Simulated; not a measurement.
# BaOs3: a trial structure relaxed

Aim: relax BaOs3 from this start, Cu3Au (L1_2) type (Pm-3m, No. 221), and see where it ends.

Computed with an electronic-structure code (DFT PBE, scalar-relativistic, plane waves, PAW, unless a step's input says otherwise).

1 further run of the same task is left out (it didn't finish).

### 1 Starting point

The structure is cubic, space group Pm-3m (No. 221). Conventional cell: a = 4.233 Å, b = 4.233 Å, c = 4.233 Å, α = 90.00°, β = 90.00°, γ = 90.00°. Ba (site symmetry m-3m) is surrounded by 12 Os at 2.99 Å. Os (site symmetry 4/mmm) has 4 Ba at 2.99 Å and 8 Os at 2.99 Å as nearest neighbours.

Coordinates:

```cif
data_structure
_symmetry_space_group_name_H-M 'Pm-3m'
_symmetry_Int_Tables_number 221
_cell_length_a 4.2329
_cell_length_b 4.2329
_cell_length_c 4.2329
_cell_angle_alpha 90.000
_cell_angle_beta 90.000
_cell_angle_gamma 90.000
_cell_volume 75.84
loop_
_atom_site_label
_atom_site_type_symbol
_atom_site_symmetry_multiplicity
_atom_site_Wyckoff_symbol
_atom_site_fract_x
_atom_site_fract_y
_atom_site_fract_z
_atom_site_occupancy
Ba1 Ba 1 a 0.00000 0.00000 0.00000 1
Os1 Os 3 c 0.00000 0.50000 0.50000 1
```

This is candidate A: Cu3Au (L1_2) type (Pm-3m, No. 221).

### 2 A first look at the start (candidate A)

input.yaml

```yaml
crystal:
  lattice:
    - [4.2328533756, 0.0, 0.0]
    - [0.0, 4.2328533756, 0.0]
    - [0.0, 0.0, 4.2328533756]
  atoms:
    - { symbol: Ba, position: [0.0, 0.0, 0.0] }
    - { symbol: Os, position: [0.0, 0.5, 0.5] }
    - { symbol: Os, position: [0.5, 0.0, 0.5] }
    - { symbol: Os, position: [0.5, 0.5, 0.0] }
basis:
  ecutwfc: 420
kpoints:
  mp_grid: { grid: [4, 4, 4] }
hamiltonian:
  xc: pbe
scf:
  occupations: { method: gaussian, width: 0.1 }
  lower_state_search: "off"
output:
  forces: true
  stress: true
  eigenvalues: true
```

The run is started by

```console
$ dft run input.yaml --threads 1 --pin off --max-ram 2560MiB --backend cpu --events-out ev --progress --plain --runs-dir out
```

The program printed, cut to the lines that bear on the results:

```text
[...]
SCF converged after 6 iterations
Free energy (F): -40096.075887 eV
[...]
E sigma→0 (E₀):  -40096.054081 eV
Entropy (-TS):   -0.043612 eV (-10.903 meV/atom)
Fermi energy:    18.344748 eV
[...]
--- Forces (eV/Å), atoms counted from 1 ---
  atom   1  Ba    -0.00000000     0.00000000     0.00000000
  atom   2  Os     0.00000000    -0.00000000    -0.00000000
  atom   3  Os    -0.00000000    -0.00000000     0.00000000
  atom   4  Os     0.00000000    -0.00000000     0.00000000
[...]
--- Stress (GPa, compression-positive) ---
       -4.072297       0.000000       0.000000
       -0.000000      -4.072297      -0.000000
        0.000000      -0.000000      -4.072297
  P = ⅓ Tr σ = -4.0723 GPa (-40.723 kbar)
--- Band table (eV; the first three rows and the last of 10) ---
[...]
```

It took 1.8 s on 1 thread of Arm Neoverse V2, shared host; peak memory 0.33 GiB.

Read-out: pressure -4.1 GPa, largest force 0.00 eV/Å, gap on this mesh none (metal). With stress or forces this large, a rough relaxation on a coarse mesh goes ahead of the careful one.

### 3 Rough relaxation on the coarse mesh (candidate A)

input.yaml, as its differences from that of step 2:

```diff
@@ -23 +23,6 @@
   eigenvalues: true
+relax:
+  adjacent_minimum: "off"
+  f_tol: 0.04
+  max_steps: 70
+  cell: { stress_tol: 0.4 }
```

The run is started by

```console
$ dft run input.yaml --threads 1 --pin off --max-ram 2560MiB --backend cpu --events-out ev --progress --plain --runs-dir out
```

The program printed:

```text
Warning: RAYON_NUM_THREADS=1 ignored (pool sized by the plan → 1); use --threads N
Engine: dft, aarch64-unknown-linux-gnu
Pseudopotentials: kind: paw
Pseudopotential: Ba, paw, valence charge 10, recommended cutoff 420 eV (normal), Ba.paw
Pseudopotential: Os, paw, valence charge 16, recommended cutoff 420 eV (normal), Os.paw
Functional definition: PBE
  parameter kappa = 0.804
  parameter beta = 0.06672455060314922
  exchange = pbe_x(kappa = kappa, mu = beta*pi^2/3)
  correlation = pbe_c(beta = beta)
Crystal: 4 atoms, lattice volume = 75.840 Å³
Basis set: ecut = 420 eV, 1503 PW (Γ), exchange–correlation on 60×60×60 points (8 copies of the dense FFT grid, shifted against one another)
Bands: 35, of which v1, the nominal top of the filled ones, is band 29 counted from 1 (28 counted from 0)
Symmetry: 48 space group operations
Space group: Pm-3m (ITA 221), of the structure as read, at distance tolerance 4.2e-5 Å
k-points: 10 of 64
Non-local potential: Ba, projectors of the file, l = 0: 3, l = 1: 2, l = 2: 2, l = 3: 2
Non-local potential: Os, projectors of the file, l = 0: 3, l = 1: 2, l = 2: 2, l = 3: 1
PAW form: soft (Blöchl's): semilocal exchange-correlation on the pseudo side does not see the compensation charge
PAW one-centre angular grid: Ba, 194 points (default); XC on 64 Gauss nodes
PAW one-centre angular grid: Os, 590 points (default); XC on 64 Gauss nodes
Initial density: superposition of atomic densities (neutral atoms: chi_scale 0, normalization atom), corrected by the library's trained network
Initial wavefunctions: pseudopotential atomic-orbital guess
Functional: x = pbe(κ = 0.804, μ = 0.2195149727645171), c = pbe(β = 0.06672455060314922)
SCF iter   1: F=—  HF=-40096.078647 eV  |F-HF|=—  |Δ(HF+E_count)|=         —  Δρ=6.61e-3  dr2=1.93e-2  ethr=1.77e-3  ⟨swp⟩=5.8  Hψ=1362  notcnv=0
preconditioner: auto → Kerker (q_TF=auto, 2.609 Å⁻¹)  [metal: Δε(μ)=0.052 eV  Ē_g=5.738 eV  σ=0.100 eV  W_gap=0.27  n_scr=26 (ndim 8)  ℏωp=24.1 eV  f_vac=0.000  D(μ)=8.59/eV (n_scr^D=122)]
SCF iter   2: F=—  HF=-40096.075682 eV  |F-HF|=—  |Δ(HF+E_count)|=   2.97e-3  Δρ=2.60e-3  dr2=3.57e-3  ethr=3.33e-5  ⟨swp⟩=2.0  Hψ=558  notcnv=0
SCF iter   3: F=—  HF=-40096.075934 eV  |F-HF|=—  |Δ(HF+E_count)|=   2.52e-4  Δρ=6.48e-4  dr2=3.96e-4  ethr=6.16e-6  ⟨swp⟩=2.0  Hψ=494  notcnv=0
SCF iter   4: F=—  HF=-40096.075905 eV  |F-HF|=—  |Δ(HF+E_count)|=   2.90e-5  Δρ=1.33e-4  dr2=1.15e-5  ethr=6.84e-7  ⟨swp⟩=2.0  Hψ=595  notcnv=0
SCF iter   5: F=—  HF=-40096.075887 eV  |F-HF|=—  |Δ(HF+E_count)|=   1.83e-5  Δρ=2.89e-5  dr2=1.28e-6  ethr=1.98e-8  ⟨swp⟩=2.1  Hψ=581  notcnv=0
SCF iter   6: F=-40096.075887 eV  HF=-40096.075887 eV  |F-HF|=2.94e-9  |Δ(HF+E_count)|=   2.45e-7  Δρ=6.92e-6  dr2=2.47e-8  ethr=1.72e-10  ⟨swp⟩=6.2  Hψ=1741  notcnv=0
the search or the solves at the SCF's close seem to have found levels that the self-consistency loop had missed (the run counts 1). By its estimate they hold under 1e-12 electrons; where the run keeps them, the occupations were computed again with them
SCF 1 converged in 6 iterations: F = -40096.075887 eV  dr2 = 2.47e-8
relax step   1: F+E_penalty+E_count = -40096.07588678 eV  Δ(F+E_penalty+E_count) = +0.000e0 eV  max|allowed force component| = 3.760e-29 eV/Å  Δτ_max = 0.0000 Å  P = -4.072 GPa  Ω = 75.840 Å³  (6 SCF iters, dr2 threshold 1.00e-7 eV, accepted)
Crystal: 4 atoms, lattice volume = 69.022 Å³
Basis set: ecut = 420 eV, 1357 PW (Γ), exchange–correlation on 60×60×60 points (8 copies of the dense FFT grid, shifted against one another)
Initial density: handed on by an earlier stage of this run
Initial wavefunctions: those handed on with the density
iter 1 solved again at ethr=6.68e-5 eV; its pass at ethr=3.10e-3 eV (dr2=3.88e-2 eV) is discarded
SCF iter   1: F=—  HF=-40096.002227 eV  |F-HF|=—  |Δ(HF+E_count)|=         —  Δρ=7.20e-3  dr2=3.89e-2  ethr=6.68e-5  ⟨swp⟩=1.7  Hψ=1946  notcnv=0
preconditioner: auto → Kerker (q_TF=auto, 2.650 Å⁻¹)  [metal: Δε(μ)=0.016 eV  Ē_g=7.549 eV  σ=0.100 eV  W_gap=0.09  n_scr=18 (ndim 8)  ℏωp=26.1 eV  f_vac=0.000  D(μ)=11.09/eV (n_scr^D=178)]
SCF iter   2: F=—  HF=-40095.994827 eV  |F-HF|=—  |Δ(HF+E_count)|=   7.40e-3  Δρ=4.40e-3  dr2=1.40e-2  ethr=6.68e-5  ⟨swp⟩=1.4  Hψ=377  notcnv=0
SCF iter   3: F=—  HF=-40095.990189 eV  |F-HF|=—  |Δ(HF+E_count)|=   4.64e-3  Δρ=5.89e-4  dr2=2.91e-4  ethr=2.42e-5  ⟨swp⟩=2.0  Hψ=586  notcnv=0
SCF iter   4: F=—  HF=-40095.990096 eV  |F-HF|=—  |Δ(HF+E_count)|=   9.23e-5  Δρ=2.11e-4  dr2=2.33e-5  ethr=5.02e-7  ⟨swp⟩=2.1  Hψ=602  notcnv=0
SCF iter   5: F=—  HF=-40095.990096 eV  |F-HF|=—  |Δ(HF+E_count)|=   1.84e-7  Δρ=5.88e-5  dr2=3.46e-6  ethr=4.02e-8  ⟨swp⟩=2.6  Hψ=604  notcnv=0
SCF iter   6: F=-40095.990095 eV  HF=-40095.990095 eV  |F-HF|=7.13e-8  |Δ(HF+E_count)|=   5.89e-7  Δρ=1.75e-5  dr2=1.93e-7  ethr=6.90e-10  ⟨swp⟩=4.4  Hψ=1510  notcnv=0
SCF 2 converged in 6 iterations: F = -40095.990095 eV  dr2 = 1.93e-7
relax step   2: F+E_penalty+E_count = -40095.99009542 eV  Δ(F+E_penalty+E_count) = +8.579e-2 eV  max|allowed force component| = 5.654e-29 eV/Å  Δτ_max = 0.0000 Å  P = +9.194 GPa  Ω = 69.022 Å³  energy of the carried Pulay correction = +1.649e-3 eV  (6 SCF iters, dr2 threshold 4.00e-7 eV, rejected (line search))
Crystal: 4 atoms, lattice volume = 73.608 Å³
Basis set: ecut = 420 eV, 1419 PW (Γ), exchange–correlation on 60×60×60 points (8 copies of the dense FFT grid, shifted against one another)
iter 1 solved again at ethr=3.31e-5 eV; its pass at ethr=3.10e-3 eV (dr2=1.92e-2 eV) is discarded
SCF iter   1: F=—  HF=-40096.114300 eV  |F-HF|=—  |Δ(HF+E_count)|=         —  Δρ=5.01e-3  dr2=1.94e-2  ethr=3.31e-5  ⟨swp⟩=1.9  Hψ=1827  notcnv=0
preconditioner: auto → Kerker (q_TF=auto, 2.622 Å⁻¹)  [metal: Δε(μ)=0.041 eV  Ē_g=5.911 eV  σ=0.100 eV  W_gap=0.22  n_scr=26 (ndim 8)  ℏωp=24.5 eV  f_vac=0.000  D(μ)=9.70/eV (n_scr^D=146)]
SCF iter   2: F=—  HF=-40096.110596 eV  |F-HF|=—  |Δ(HF+E_count)|=   3.70e-3  Δρ=3.14e-3  dr2=7.71e-3  ethr=3.31e-5  ⟨swp⟩=1.1  Hψ=352  notcnv=0
SCF iter   3: F=—  HF=-40096.107903 eV  |F-HF|=—  |Δ(HF+E_count)|=   2.69e-3  Δρ=3.97e-4  dr2=1.31e-4  ethr=1.33e-5  ⟨swp⟩=2.0  Hψ=575  notcnv=0
SCF iter   4: F=—  HF=-40096.107875 eV  |F-HF|=—  |Δ(HF+E_count)|=   2.83e-5  Δρ=1.65e-4  dr2=1.38e-5  ethr=2.25e-7  ⟨swp⟩=2.0  Hψ=625  notcnv=0
SCF iter   5: F=—  HF=-40096.107860 eV  |F-HF|=—  |Δ(HF+E_count)|=   1.46e-5  Δρ=4.58e-5  dr2=2.39e-6  ethr=2.38e-8  ⟨swp⟩=2.4  Hψ=575  notcnv=0
SCF iter   6: F=—  HF=-40096.107861 eV  |F-HF|=—  |Δ(HF+E_count)|=   4.27e-7  Δρ=1.28e-5  dr2=1.24e-7  ethr=4.12e-9  ⟨swp⟩=2.3  Hψ=475  notcnv=0
SCF iter   7: F=-40096.107861 eV  HF=-40096.107861 eV  |F-HF|=2.62e-10  |Δ(HF+E_count)|=   1.97e-8  Δρ=2.14e-6  dr2=2.13e-9  ethr=4.41e-12  ⟨swp⟩=4.5  Hψ=1746  notcnv=0
the search or the solves at the SCF's close seem to have found levels that the self-consistency loop had missed (the run counts 3). By its estimate they hold under 1e-12 electrons; where the run keeps them, the occupations were computed again with them
SCF 3 converged in 7 iterations: F = -40096.107861 eV  dr2 = 2.13e-9
relax step   3: F+E_penalty+E_count = -40096.10786050 eV  Δ(F+E_penalty+E_count) = -3.197e-2 eV  max|allowed force component| = 2.018e-29 eV/Å  Δτ_max = 0.0000 Å  P = -0.351 GPa  Ω = 73.608 Å³  energy of the carried Pulay correction = +5.231e-4 eV  (7 SCF iters, accepted)
Initial wavefunctions: pseudopotential atomic-orbital guess (no wavefunctions were taken with the density)
iter 1 solved again at ethr=1.36e-7 eV; its pass at ethr=3.10e-3 eV (dr2=7.91e-5 eV) is discarded
SCF iter   1: F=—  HF=-40096.107354 eV  |F-HF|=—  |Δ(HF+E_count)|=         —  Δρ=5.85e-5  dr2=3.69e-7  ethr=1.36e-7  ⟨swp⟩=3.9  Hψ=2406  notcnv=0
preconditioner: auto → Kerker (q_TF=auto, 2.622 Å⁻¹)  [metal: Δε(μ)=0.037 eV  Ē_g=5.907 eV  σ=0.100 eV  W_gap=0.20  n_scr=26 (ndim 8)  ℏωp=24.5 eV  f_vac=0.000  D(μ)=9.64/eV (n_scr^D=146)]
SCF iter   2: F=—  HF=-40096.107332 eV  |F-HF|=—  |Δ(HF+E_count)|=   2.23e-5  Δρ=3.10e-5  dr2=9.84e-8  ethr=6.37e-10  ⟨swp⟩=2.5  Hψ=638  notcnv=0
iter 3 did not close the SCF: its close was put off for the readings that it lacked (scf_convergence_deferred on its scf_iter line)
SCF iter   3: F=-40096.107332 eV  HF=-40096.107332 eV  |F-HF|=2.55e-10  |Δ(HF+E_count)|=   1.35e-8  Δρ=1.43e-6  dr2=6.87e-10  ethr=1.70e-10  ⟨swp⟩=3.2  Hψ=664  notcnv=0
iter 4 did not close the SCF: its close was put off for the readings that it lacked (scf_convergence_deferred on its scf_iter line)
SCF iter   4: F=-40096.107332 eV  HF=-40096.107332 eV  |F-HF|=8.00e-11  |Δ(HF+E_count)|=  5.09e-11  Δρ=3.85e-7  dr2=1.45e-10  ethr=1.18e-12  ⟨swp⟩=2.1  Hψ=618  notcnv=0
iter 5 did not close the SCF: its close was put off for the readings that it lacked (scf_convergence_deferred on its scf_iter line)
SCF iter   5: F=-40096.107332 eV  HF=-40096.107332 eV  |F-HF|=7.28e-12  |Δ(HF+E_count)|=  7.28e-12  Δρ=1.18e-7  dr2=7.52e-12  ethr=1.00e-12  ⟨swp⟩=1.2  Hψ=358  notcnv=0
SCF iter   6: F=-40096.107332 eV  HF=-40096.107332 eV  |F-HF|=1.46e-11  |Δ(HF+E_count)|=  7.28e-12  Δρ=3.62e-8  dr2=8.64e-13  ethr=1.00e-12  ⟨swp⟩=3.0  Hψ=985  notcnv=0
SCF 4 converged in 6 iterations: F = -40096.107332 eV  dr2 = 8.64e-13
relax step   4: F+E_penalty+E_count = -40096.10733198 eV  Δ(F+E_penalty+E_count) = +5.285e-4 eV  max|allowed force component| = 2.094e-29 eV/Å  Δτ_max = 0.0000 Å  P = -0.344 GPa  Ω = 73.608 Å³  stress off target by 3.44e-1 GPa  SCF on the basis re-selected at this cell (its energy is not comparable with the rows above)  (6 SCF iters)
basis re-selected at this cell: Δ(F+E_penalty+E_count) = +5.285e-4 eV, ΔP = +0.007 GPa vs the last step (what re-selecting the basis moved, of the pressure what is left beyond the Pulay correction that the steps carried, after the strain that the cell walked since its last selection, with what the two solves' SCF thresholds leave and, on support functions, any second-order correction that the steps lacked; it is no measure of the basis error at this ecutwfc). This SCF's stress stands 3.44e-1 GPa from its target on what of the cell is left free (relax.cell.stress_tol is 4.00e-1 GPa) and its largest allowed force component is 2.09e-29 eV/Å (relax.f_tol is 4.00e-2 eV/Å): within both
SCF converged after 6 iterations
Free energy (F): -40096.107332 eV
Harris-Foulkes:  -40096.107332 eV  (|F-HF|=1.46e-11)
Internal energy: -40096.059113 eV  (E = F + TS)
E sigma→0 (E₀):  -40096.083222 eV
Entropy (-TS):   -0.048219 eV (-12.055 meV/atom)
Fermi energy:    19.057527 eV
--- Per-component energies (eV) ---
  E_band       = -392.214918
  E_kinetic    = 1866.000736
  E_local      = -3454.811267  (includes V_loc(G=0)·N_el)
  E_nonlocal   = 53.690772
  E_hartree    = 1397.521652
  E_xc         = -967.314210
  E_vxc        = -986.765369  (∫ρ·V_xc dr)
  E_paw        = -32262.331273  (= ΣΔE_a)
  E_vpaw       = -665.372920  (= ΣTr[D̂ρ^β])
  E_aug_tail   = -0.000215  (compensation charges beyond the density's cutoff)
  E_ewald      = -6728.815308
  E_smearing   = -0.048219  (= −TS)
  E_closure    = -0.000000  (closes the sum)
  Σ components = -40096.107332   (vs F -40096.107332, Δ=0.00e0)
--- Forces (eV/Å), atoms counted from 1 ---
  atom   1  Ba    -0.00000000    -0.00000000    -0.00000000
  atom   2  Os     0.00000000     0.00000000    -0.00000000
  atom   3  Os     0.00000000     0.00000000    -0.00000000
  atom   4  Os     0.00000000     0.00000000    -0.00000000
  max |Σ_I F_I| component: 4.25e-29 eV/Å
--- Stress (GPa, compression-positive) ---
       -0.343939      -0.000000      -0.000000
        0.000000      -0.343939      -0.000000
       -0.000000      -0.000000      -0.343939
  P = ⅓ Tr σ = -0.3439 GPa (-3.439 kbar)
--- Band table (eV; the first three rows and the last of 10) ---
  k-point 0: bands = ["-66.4065", "-66.3783", "-66.3783", "-26.0270", "-26.0270", "-26.0270", "-25.7487", "-25.7487", "-25.7487", "-25.7064", "-25.7064", "-25.7064", "-6.6163", "7.8939", "7.8939", "7.8939", "12.0571", "14.2332", "14.2332", "14.9069", "14.9069", "14.9069", "15.3094", "18.0103", "18.0103", "18.0103", "19.7682", "19.7682", "20.9147", "21.3919", "21.3919", "21.3919", "23.0974", "23.0974", "23.0974"]
  k-point 1: bands = ["-66.4029", "-66.3819", "-66.3783", "-26.0088", "-26.0088", "-25.9937", "-25.7568", "-25.7568", "-25.7504", "-25.7451", "-25.7168", "-25.7168", "-6.5631", "7.1402", "7.7717", "7.7717", "12.9596", "14.8660", "15.0122", "15.1757", "15.5595", "15.5595", "16.0578", "17.5315", "18.4793", "18.4793", "19.1754", "19.4744", "19.4744", "19.6280", "20.1878", "20.3145", "21.3942", "23.6724", "23.6724"]
  k-point 2: bands = ["-66.3971", "-66.3877", "-66.3783", "-25.9875", "-25.9875", "-25.9445", "-25.7997", "-25.7716", "-25.7716", "-25.7520", "-25.7236", "-25.7236", "-6.5087", "6.5624", "7.6575", "7.6575", "14.2210", "15.5944", "15.6738", "15.9146", "16.5256", "16.9175", "16.9594", "16.9594", "17.4964", "17.4964", "18.1924", "18.4439", "19.1620", "19.1620", "19.1698", "19.9991", "21.3965", "22.7157", "22.7157"]
  k-point 9: bands = ["-66.3876", "-66.3876", "-66.3876", "-26.1811", "-25.8984", "-25.8984", "-25.8984", "-25.8228", "-25.8228", "-25.6493", "-25.6493", "-25.6493", "-6.4796", "7.4248", "7.4248", "7.4248", "13.7874", "13.7874", "13.7874", "16.3963", "17.0721", "17.0721", "17.0721", "17.8595", "17.8595", "17.8595", "18.6027", "18.6027", "18.8045", "20.9431", "20.9431", "20.9431", "23.4615", "23.4615", "23.4615"]
--- Relaxed structure (3 steps of the walk, 2 accepted, 1 SCFs on fresh bases) ---
  F+E_penalty+E_count = -40096.10733198 eV   max|allowed force component| = 2.094e-29 eV/Å   (the final SCF, on the basis selected at the relaxed cell)
  cell:  # Å, volume = 73.6082 Å³
    - [4.190914700021002, 1.925929944387236e-34, -5.135813185032629e-34]
    - [6.419766481290786e-35, 4.190914700021002, 6.419766481290786e-35]
    - [-5.135813185032629e-34, 6.419766481290786e-35, 4.190914700021002]
  atoms:
    - { symbol: Ba, position: [-7.845264479067936e-47, 3.017409415026129e-48, -1.2931754635826268e-48] }
    - { symbol: Os, position: [-5.776379091451253e-47, 0.5, 0.5] }
    - { symbol: Os, position: [0.5, 3.4518756230840707e-48, 0.5] }
    - { symbol: Os, position: [0.5, 0.5, 4.276423536147513e-49] }
```

Run time: 6.4 s. Hardware: 1 thread of Arm Neoverse V2, shared host; peak memory 0.34 GiB.

Step by step:

| step | energy from step 1 (eV/cell) | largest force component (eV/Å) | pressure (GPa) | volume (Å³) |
| --- | --- | --- | --- | --- |
| 1 | 0.0000 | 0.0000 | -4.07 | 75.84 |
| 2 | 0.0858 | 0.0000 | 9.19 | 69.02 |
| 3 | -0.0320 | 0.0000 | -0.35 | 73.61 |
| 4 | -0.0314 | 0.0000 | -0.34 | 73.61 |

Step 1 is the start. Step 4 repeats the geometry before it on a plane-wave basis chosen anew for that cell, so its energy need not be comparable with the rows above. Step 2 was tried and not accepted.

|  | before | after | change |
| --- | --- | --- | --- |
| a (Å) | 4.233 | 4.191 | -1.0 % |
| b (Å) | 4.233 | 4.191 | -1.0 % |
| c (Å) | 4.233 | 4.191 | -1.0 % |
| volume (Å³/atom) | 18.96 | 18.40 | -2.9 % |
| shortest distance (Å) | 2.993 | 2.963 | -1.0 % |
| space group (0.01 Å) | Pm-3m | Pm-3m | same |

The run keeps the 48 symmetry operations of the start, so it could not have lowered the symmetry.

### 4 Full relaxation (candidate A)

input.yaml

```yaml
crystal:
  lattice:
    - [4.1909147, 0.0, 0.0]
    - [0.0, 4.1909147, 0.0]
    - [0.0, 0.0, 4.1909147]
  atoms:
    - { symbol: Ba, position: [0.0, 0.0, 0.0] }
    - { symbol: Os, position: [0.0, 0.5, 0.5] }
    - { symbol: Os, position: [0.5, 0.0, 0.5] }
    - { symbol: Os, position: [0.5, 0.5, 0.0] }
basis:
  ecutwfc: 420
kpoints:
  mp_grid: { grid: [12, 12, 12] }
hamiltonian:
  xc: pbe
scf:
  occupations: { method: gaussian, width: 0.1 }
output:
  forces: true
  stress: true
  eigenvalues: true
relax:
  adjacent_minimum: "off"
  f_tol: 0.01
  max_steps: 80
  cell: { stress_tol: 0.05 }
```

The run is started by

```console
$ dft run input.yaml --threads 1 --pin off --max-ram 2560MiB --backend cpu --events-out ev --progress --plain --runs-dir out
```

The program printed, cut to the lines that bear on the results:

```text
Warning: RAYON_NUM_THREADS=1 ignored (pool sized by the plan → 1); use --threads N
[...]
[... 4 set-up lines as earlier in the session ...]
[...]
Crystal: 4 atoms, lattice volume = 73.608 Å³
Basis set: ecut = 420 eV, 1419 PW (Γ), exchange–correlation on 60×60×60 points (8 copies of the dense FFT grid, shifted against one another)
Bands: 35, of which v1, the nominal top of the filled ones, is band 29 counted from 1 (28 counted from 0)
[... 2 set-up lines as earlier in the session ...]
k-points: 84 of 1728
[...]
SCF iter   1: F=—  HF=-40096.084319 eV  |F-HF|=—  |Δ(HF+E_count)|=         —  Δρ=5.21e-3  dr2=1.18e-2  ethr=1.77e-3  ⟨swp⟩=5.6  Hψ=11391  notcnv=0
[...]
  atom   4  Os    -0.00000000    -0.00000000     0.00000000
[...]
--- Stress (GPa, compression-positive) ---
       -0.004541       0.000000       0.000000
        0.000000      -0.004541       0.000000
        0.000000       0.000000      -0.004541
  P = ⅓ Tr σ = -0.0045 GPa (-0.045 kbar)
--- Band table (eV; the first three rows and the last of 84) ---
[...]
--- Relaxed structure (3 steps of the walk, 2 accepted, 1 SCFs on fresh bases) ---
  F+E_penalty+E_count = -40096.08473690 eV   max|allowed force component| = 1.729e-29 eV/Å   (the final SCF, on the basis selected at the relaxed cell)
  cell:  # Å, volume = 73.3621 Å³
    - [4.186238620344227, -6.419766481290786e-35, 6.419766481290786e-35]
    - [0.0, 4.186238620344227, 0.0]
    - [6.419766481290786e-35, 0.0, 4.186238620344227]
  atoms:
    - { symbol: Ba, position: [-5.659837428926483e-47, 2.0680175221077535e-47, 1.6108768066944606e-47] }
    - { symbol: Os, position: [-7.836546129990318e-48, 0.5, 0.5] }
    - { symbol: Os, position: [0.5, 9.360022014742869e-48, 0.5] }
    - { symbol: Os, position: [0.5, 0.5, -3.048288151860149e-48] }
```

Wall time 42 s (1 thread of Arm Neoverse V2, shared host); peak memory 0.46 GiB.

Relaxation path:

| step | E - E(step 1) (eV/cell) | largest force component (eV/Å) | pressure (GPa) | volume (Å³) |
| --- | --- | --- | --- | --- |
| 1 | 0.0000 | 0.0000 | -0.45 | 73.61 |
| 2 | 0.0009 | 0.0000 | 0.92 | 72.86 |
| 3 | -0.0004 | 0.0000 | -0.01 | 73.36 |
| 4 | -0.0003 | 0.0000 | 0.00 | 73.36 |

Step 1 is the start. Step 4 repeats the geometry before it on a plane-wave basis chosen anew for that cell, so its energy need not be comparable with the rows above. Step 2 was tried and not accepted.

|  | before | after | change |
| --- | --- | --- | --- |
| a (Å) | 4.191 | 4.186 | -0.1 % |
| b (Å) | 4.191 | 4.186 | -0.1 % |
| c (Å) | 4.191 | 4.186 | -0.1 % |
| volume (Å³/atom) | 18.40 | 18.34 | -0.3 % |
| shortest distance (Å) | 2.963 | 2.960 | -0.1 % |
| space group (0.01 Å) | Pm-3m | Pm-3m | same |

The run keeps the 48 symmetry operations of the start, so it could not have lowered the symmetry.

### 5 What came out

Formation energies count from the elements, computed with the same settings in runs not shown here.

Rows marked E are candidates relaxed earlier by the same steps.

| candidate | start | space group at the end | atoms | volume (Å³/atom) | energy above the lowest (meV/atom) | gap on the mesh (eV) | formation energy (eV/atom) |
| --- | --- | --- | --- | --- | --- | --- | --- |
| A | Cu3Au (L1_2) type (Pm-3m, No. 221) | Pm-3m | 4 | 18.34 | 0.0 | 0.00 | +1.780 |
| E1 | A15 type (Pm-3n, No. 223) | Pm-3n | 8 | 19.11 | 277.2 | 0.00 | +2.057 |
| E2 | anti-Li3N type (P6/mmm, No. 191) | P6/mmm | 4 | 24.62 | 1862.4 | 0.00 | +3.642 |

In words: The lowest is A, in Pm-3m; E1 follows 277 meV/atom higher. Other structures, not tried here, may lie lower. The lowest formation energy here, +1.78 eV/atom, is positive, so the elements lie lower than the structures tried; another structure of the compound can lie lower. The runs treat Os without spin-orbit coupling.
